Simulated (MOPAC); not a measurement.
# PM6-D3H4 run of Al2H4Se (SMILES [AlH2][AlH][SeH])

Aim: the adiabatic ionisation energy of Al2H4Se at PM6-D3H4, from 2 runs. 

Program for the calculation: MOPAC 23.2.5.

2 further runs of the same task are left out: 2 set aside as unsound or not needed.

**1. The system as given**

The species is Al2H4Se (7 atoms), meant as a singlet with charge 0. As SMILES, `[AlH2][AlH][SeH]`. All atoms were displaced at random from a relaxed shape. The run starts from this shape.

Bond lengths: Al1–Al2 2.594 Å, Al2–Se3 2.328 Å, Al1–H4 1.607 Å, Al1–H5 1.569 Å, Al2–H6 1.582 Å, Se3–H7 1.452 Å. Angles: Al1–Al2–Se3 117.1°, Al1–Al2–H6 127.8°, Se3–Al2–H6 115.2°, Al2–Al1–H4 121.8°, Al2–Al1–H5 121.1°, Al2–Se3–H7 93.3°, H4–Al1–H5 117.1°.

**2. A structure relaxation at PM6-D3H4**

run.mop reads:

```
PRECISE DISP GRADIENTS CYCLES=300 GNORM=0.02 PM6-D3H4 AUX(PRECISION=6) T=10M THREADS=1


Al -1.590295 1 0.527367 1 -0.898162 1
Al 0.679734 1 0.223202 1 0.320189 1
Se 1.288374 1 -1.948222 1 0.900146 1
H -1.702432 1 0.483812 1 -2.500394 1
H -2.911087 1 0.802789 1 -0.096537 1
H 1.722780 1 1.343774 1 0.719401 1
H 2.536121 1 -1.525477 1 1.511733 1
```

Run with:

```console
$ mopac run.mop
```

run.out:

```text
MOPAC v23.2.5
PM6-D3H4 CALCULATION RESULTS
[...]
 *  GNORM      - EXIT WHEN GRADIENT NORM DROPS BELOW 0.020
[...]
           Empirical Formula: H4 Al2 Se  =     7 atoms
      MOLECULAR POINT GROUP   :   Cs
[...]
 CYCLE:     1 TIME:   0.008 TIME LEFT: 10.00M  GRAD.:   101.436 HEAT:  124.2479
[...]
 CYCLE:    38 TIME:   0.000 TIME LEFT: 10.00M  GRAD.:     0.019 HEAT:  93.02927
[...]
     SCF FIELD WAS ACHIEVED
[...]
                              SUM =         93.02927 KCAL/MOL = FINAL HEAT OF FORMATION
          TOTAL ENERGY            =       -294.62614 EV
          ELECTRONIC ENERGY       =       -739.54390 EV
          CORE-CORE REPULSION     =        444.91776 EV
          COSMO AREA              =        135.86 SQUARE ANGSTROMS
          COSMO VOLUME            =        129.75 CUBIC ANGSTROMS
          GRADIENT NORM           =          0.01860          =       0.00703 PER ATOM
          IONIZATION POTENTIAL    =          9.046023 EV
          HOMO LUMO ENERGIES (EV) =         -9.046 -0.218
          NO. OF FILLED LEVELS    =          8
          MOLECULAR WEIGHT        =        136.9547         POINT GROUP:  Cs
[...]
                             CARTESIAN COORDINATES
   1   Al       -1.318819302     0.435328652    -0.750041987
   2   Al        0.524134550     0.252294235     0.233039484
   3   Se        1.188619741    -1.907457243     0.846864684
   4    H       -1.355303942     0.347718820    -2.319631176
   5    H       -2.620689892     0.647379453     0.105933513
   6    H        1.466069183     1.464621734     0.572866520
   7    H        2.438695444    -1.389951102     1.431169732
           Empirical Formula: H4 Al2 Se  =     7 atoms
      MOLECULAR POINT GROUP   :   Cs
[...]
              NET ATOMIC CHARGES AND DIPOLE CONTRIBUTIONS
  ATOM NO.   TYPE          CHARGE      No. of ELECS.   s-Pop       p-Pop       d-Pop
    1         Al           0.118371        2.8816     1.14170     1.71966     0.02027
    2         Al           0.141031        2.8590     1.11558     1.71902     0.02437
    3         Se          -0.224156        6.2242     1.98707     4.23709
    4          H          -0.041142        1.0411     1.04114
    5          H          -0.041108        1.0411     1.04111
    6          H          -0.040411        1.0404     1.04041
    7          H           0.087416        0.9126     0.91258
 DIPOLE           X         Y         Z       TOTAL
 POINT-CHG.    -0.150     1.408    -0.253     1.438
 HYBRID         0.458     0.129     0.222     0.525
 SUM            0.308     1.537    -0.031     1.568
[...]
 * JOB ENDED NORMALLY *
[...]
```

It took 0.14 s on 1 thread of Arm Neoverse V1, shared host.

The path in brief:

| step | energy from the first frame kept (eV) | largest force (eV/Å) |
| --- | --- | --- |
| 0 | 0.0000 | 3.1817 |
| 2 | -0.6926 | 1.9246 |
| 4 | -1.0626 | 1.3676 |
| 6 | -1.2571 | 0.9205 |
| 8 | -1.3294 | 0.4288 |
| 10 | -1.3449 | 0.1583 |
| 12 | -1.3483 | 0.1001 |
| 14 | -1.3514 | 0.0740 |
| 16 | -1.3518 | 0.0305 |
| 18 | -1.3524 | 0.0371 |
| 20 | -1.3534 | 0.0256 |
| 22 | -1.3537 | 0.0046 |
| 24 | -1.3537 | 0.0060 |
| 26 | -1.3537 | 0.0065 |
| 28 | -1.3537 | 0.0041 |
| 30 | -1.3537 | 0.0032 |
| 32 | -1.3537 | 0.0019 |
| 34 | -1.3538 | 0.0024 |
| 36 | -1.3538 | 0.0007 |
| 37 | -1.3538 | 0.0006 |

After the run. Bond lengths: Al1–Al2 2.097 Å, Al2–Se3 2.342 Å, Al1–H4 1.572 Å, Al1–H5 1.572 Å, Al2–H6 1.572 Å, Se3–H7 1.474 Å. Angles: Al1–Al2–Se3 116.9°, Al1–Al2–H6 124.1°, Se3–Al2–H6 119.0°, Al2–Al1–H4 118.9°, Al2–Al1–H5 119.0°, Al2–Se3–H7 91.2°, H4–Al1–H5 122.1°.

**3. The doublet cation: a structure relaxation at PM6-D3H4**

job.mop reads:

```
DISP UHF DOUBLET CYCLES=300 CHARGE=1 GNORM=0.05 PM6-D3H4 THREADS=1 AUX(PRECISION=6)
Al2H4Se, PM6-D3H4

Al    -1.318819 +1     0.435329 +1    -0.750042 +1
Al     0.524135 +1     0.252294 +1     0.233039 +1
Se     1.188620 +1    -1.907457 +1     0.846865 +1
H     -1.355304 +1     0.347719 +1    -2.319631 +1
H     -2.620690 +1     0.647379 +1     0.105934 +1
H      1.466069 +1     1.464622 +1     0.572867 +1
H      2.438695 +1    -1.389951 +1     1.431170 +1
```

Run with:

```console
$ mopac job.mop
```

job.out:

```text
MOPAC v23.2.5
PM6-D3H4 CALCULATION RESULTS
[...]
 *  GNORM      - EXIT WHEN GRADIENT NORM DROPS BELOW 0.050
[...]
           Empirical Formula: H4 Al2 Se  =     7 atoms
      MOLECULAR POINT GROUP   :   Cs
[...]
 CYCLE:     1 TIME:   0.016 TIME LEFT:  2.00D  GRAD.:    86.433 HEAT:  295.1750
[...]
 CYCLE:    89 TIME:   0.000 TIME LEFT:  2.00D  GRAD.:     0.041 HEAT:  288.0722
[...]
     SCF FIELD WAS ACHIEVED
[...]
                              SUM =        288.07215 KCAL/MOL = FINAL HEAT OF FORMATION
          TOTAL ENERGY            =       -286.16687 EV
          ELECTRONIC ENERGY       =       -728.26483 EV
          CORE-CORE REPULSION     =        442.09796 EV
          COSMO AREA              =        137.55 SQUARE ANGSTROMS
          COSMO VOLUME            =        132.27 CUBIC ANGSTROMS
          GRADIENT NORM           =          0.04146          =       0.01567 PER ATOM
          IONIZATION POTENTIAL    =         14.936431 EV
          ALPHA SOMO LUMO (EV)    =        -14.936 -4.658
          BETA  SOMO LUMO (EV)    =        -14.991 -7.824
          NO. OF ALPHA ELECTRONS  =          8
          NO. OF BETA  ELECTRONS  =          7
          MOLECULAR WEIGHT        =        136.9547         POINT GROUP:  C1
[...]
                             CARTESIAN COORDINATES
   1   Al       -1.279378986     0.384370434    -0.832033115
   2   Al        0.459132495     0.401739515     0.363409194
   3   Se        1.210455767    -1.869942776     0.986756377
   4    H       -1.023779105     0.175571201    -2.366483853
   5    H       -2.641715180     0.510835450    -0.064455604
   6    H        1.466368638     1.450576519     0.951345679
   7    H        2.066885938    -1.908823875    -0.218564274
           Empirical Formula: H4 Al2 Se  =     7 atoms
      MOLECULAR POINT GROUP   :   C1
[...]
              NET ATOMIC CHARGES AND DIPOLE CONTRIBUTIONS
  ATOM NO.   TYPE          CHARGE      No. of ELECS.   s-Pop       p-Pop       d-Pop
    1         Al           0.183933        2.8161     1.13813     1.65764     0.02029
    2         Al           0.296336        2.7037     1.17781     1.50224     0.02362
    3         Se           0.418682        5.5813     1.98570     3.59562
    4          H          -0.010659        1.0107     1.01066
    5          H          -0.001826        1.0018     1.00183
    6          H          -0.003218        1.0032     1.00322
    7          H           0.116752        0.8832     0.88325
 DIPOLE           X         Y         Z       TOTAL
 POINT-CHG.     0.598     0.471    -0.478     0.899
 HYBRID         0.558    -0.114    -0.130     0.584
 SUM            1.156     0.357    -0.608     1.355
[...]
                    (S**2)  =    0.757631
[...]
 * JOB ENDED NORMALLY *
[...]
```

Run time: 0.37 s. Hardware: 1 thread of Arm Neoverse V1, shared host.

Steps, from the record of the run:

| step | energy from the first frame kept (eV) | largest force (eV/Å) |
| --- | --- | --- |
| 0 | 0.0000 | 2.7412 |
| 4 | -0.1946 | 0.7556 |
| 8 | -0.2256 | 0.1599 |
| 12 | -0.2296 | 0.1360 |
| 16 | -0.2313 | 0.0385 |
| 20 | -0.2329 | 0.0416 |
| 24 | -0.2331 | 0.0022 |
| 28 | -0.2331 | 0.0023 |
| 32 | -0.2331 | 0.0026 |
| 36 | -0.2331 | 0.0022 |
| 40 | -0.2331 | 0.0089 |
| 44 | -0.2337 | 0.0627 |
| 48 | -0.2351 | 0.1287 |
| 52 | -0.2423 | 0.0593 |
| 56 | -0.2525 | 0.2825 |
| 60 | -0.2615 | 0.3103 |
| 64 | -0.2869 | 0.2273 |
| 68 | -0.3025 | 0.0626 |
| 72 | -0.3058 | 0.0688 |
| 76 | -0.3067 | 0.0173 |
| 80 | -0.3069 | 0.0267 |
| 84 | -0.3078 | 0.0396 |
| 88 | -0.3080 | 0.0009 |

After the run. Bond lengths: Al1–Al2 2.110 Å, Al2–Se3 2.473 Å, Al1–H4 1.570 Å, Al1–H5 1.569 Å, Al2–H6 1.569 Å, Se3–H7 1.479 Å. Angles: Al1–Al2–Se3 112.7°, Al1–Al2–H6 138.3°, Se3–Al2–H6 108.9°, Al2–Al1–H4 114.9°, Al2–Al1–H5 116.0°, Al2–Se3–H7 89.7°, H4–Al1–H5 129.1°.

**4. Outcome**

At PM6-D3H4:

```
                                                               quantity           value
                               run 1, PM6-D3H4: total energy at the end    -10.82731 Eh
                                         run 1, PM6-D3H4: dipole moment          1.57 D
                                           run 1, PM6-D3H4: HOMO energy        -9.05 eV
                                           run 1, PM6-D3H4: LUMO energy        -0.22 eV
                                         run 1, PM6-D3H4: HOMO–LUMO gap         8.83 eV
                                     run 1, PM6-D3H4: dispersion energy    -1.25 kJ/mol
                                     run 1, PM6-D3H4: heat of formation   93.0 kcal/mol
                                doublet cation: total energy at the end    -10.51644 Eh
                             doublet cation: HOMO energy (over α and β)       -14.94 eV
                             doublet cation: LUMO energy (over α and β)        -7.82 eV
                                      doublet cation: dispersion energy    -1.35 kJ/mol
                                      doublet cation: heat of formation  288.1 kcal/mol
                                                   doublet cation: ⟨S²⟩           0.758
adiabatic ionisation energy (to the doublet cation, no zero-point term)        8.458 eV
```

What this shows: The adiabatic ionisation energy (to the doublet cation, no zero-point term) is 8.46 eV (816 kJ/mol). The optimisation (run 1, PM6-D3H4) took 37 steps and changed the energy by -1.354 eV. The optimisation (doublet cation) took 88 steps and changed the energy by -0.308 eV.
